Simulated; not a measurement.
**HS (SMILES [SH]) at UCAM-B3LYP/def2-TZVPPD**

What is the electronic atomisation energy of HS at UCAM-B3LYP/def2-TZVPPD? 

The results are computed with an electronic-structure code.

27 further runs of the same task are left out: 1 that didn't finish, 26 set aside as unsound or not needed.

### Step 1. Starting point

HS: 2 atoms, total charge 0, spin state doublet. As SMILES, `[SH]`. The shape is that of a PBE0-D4/def2-TZVP optimisation.

Bond lengths: S1–H2 1.346 Å.

### Step 2. The energy at UCAM-B3LYP/def2-TZVPPD

File run.yaml:

```yaml
basis:
  gaussian:
    orbitals: def2-TZVPPD.json
crystal:
  periodic: [false, false, false]
  atoms:
    - {symbol: S, position_ang: [0.574560, -0.187810, 0.295460]}
    - {symbol: H, position_ang: [-0.574560, 0.187810, -0.295460]}
total_charge: 0
magnetization:
  spin_polarized: true
  initial_magnetization: 1
hamiltonian:
  xc: {name: CAM-B3LYP}
accuracy: high
output:
  orbitals: {seedname: orbitals}
```

The basis set def2-TZVPPD is read from a file made from the Basis Set Exchange's data (not shown).

The run is started by

```
$ dft run run.yaml --threads 1 --pin off --max-ram 3480MiB --events-out events.jsonl --progress --plain --runs-dir runs
```

Output:

```text
Warning: RAYON_NUM_THREADS=1 ignored (pool sized by the plan → 1); use --threads N
Functional definition: CAM-B3LYP
  name "CAM-B3LYP"
  parameter alpha = 0.19
  parameter beta = 0.46
  parameter omega = 0.33/bohr
  parameter ac = 0.81
  exchange = (1 - alpha - beta)*b88_x + beta*b88_x_sr(omega) + alpha*exact_x + beta*exact_x_lr(omega)
  correlation = (1 - ac)*vwn5_c + ac*lyp_c
851 factors; integrals over basis functions are off by at most 3.3e-9 eV
231 factors; integrals over basis functions are off by at most 1.3e-9 eV
mean field evaluation 1: about -10850.8074 eV, gradient 5.6e0 eV
mean field evaluation 2: about -10850.9546 eV, gradient 3.2e0 eV
mean field evaluation 4: about -10850.9909 eV, gradient 6.0e-1 eV
mean field evaluation 8: about -10850.9984 eV, gradient 1.4e-2 eV
mean field evaluation 16: about -10850.9984 eV, gradient 1.0e-5 eV
mean field -10850.99843508 eV, -398.7668374181 hartree, gradient 3.3e-8 eV, S^2 0.754325; 0 other end points of the search recorded, 0 dependent functions left out
reference -10850.99844976 eV, -398.7668379576 hartree; 9, 8 occupied and 59, 60 virtual orbitals, 851 factors
Total energy: -10850.99844976 eV, -398.7668379576 hartree
```

Wall time 3 s (1 thread of Arm Neoverse V1, shared host); peak memory 0.15 GiB.

### Step 3. The H atom at the same level

File run.yaml:

```yaml
basis:
  gaussian: {orbitals: def2-TZVPPD.json}
crystal:
  periodic: [false, false, false]
  atoms:
    - {symbol: H, position_ang: [0.000000, 0.000000, 0.000000]}
accuracy: high
hamiltonian: {xc: {name: CAM-B3LYP}}
magnetization: {spin_polarized: true, initial_magnetization: 1}
```

The basis set def2-TZVPPD is read from a file made from the Basis Set Exchange's data (not shown).

Run the same way, it converges to -0.49881 Eh (log not shown).

### Step 4. The S atom, same level

File in.yaml:

```yaml
crystal:
  periodic: [false, false, false]
  atoms:
    - symbol: S
      position_ang: [0.000000, 0.000000, 0.000000]
basis:
  gaussian:
    orbitals: def2-TZVPPD.json
magnetization:
  spin_polarized: true
  initial_magnetization: 2
hamiltonian:
  xc: {name: CAM-B3LYP}
accuracy: high
```

The basis set def2-TZVPPD is read from a file made from the Basis Set Exchange's data (not shown).

Run the same way, it converges to -398.12744 Eh (log not shown).

### Step 5. Outcome

Level: UCAM-B3LYP/def2-TZVPPD.

| quantity | value |
| --- | --- |
| molecule: total energy | -398.76684 Eh |
| molecule: HOMO energy (highest over α and β) | -8.88 eV |
| molecule: LUMO energy (lowest over α and β) | -3.42 eV |
| molecule: ⟨S²⟩ | 0.754 |
| H atom: total energy | -0.49881 Eh |
| H atom: ⟨S²⟩ | 0.750 |
| S atom: total energy | -398.12744 Eh |
| S atom: ⟨S²⟩ | 2.004 |
| electronic atomisation energy | 3.826 eV |

In words: Taking the molecule apart into free atoms costs 3.83 eV (369 kJ/mol), before zero-point energy and without spin-orbit coupling.
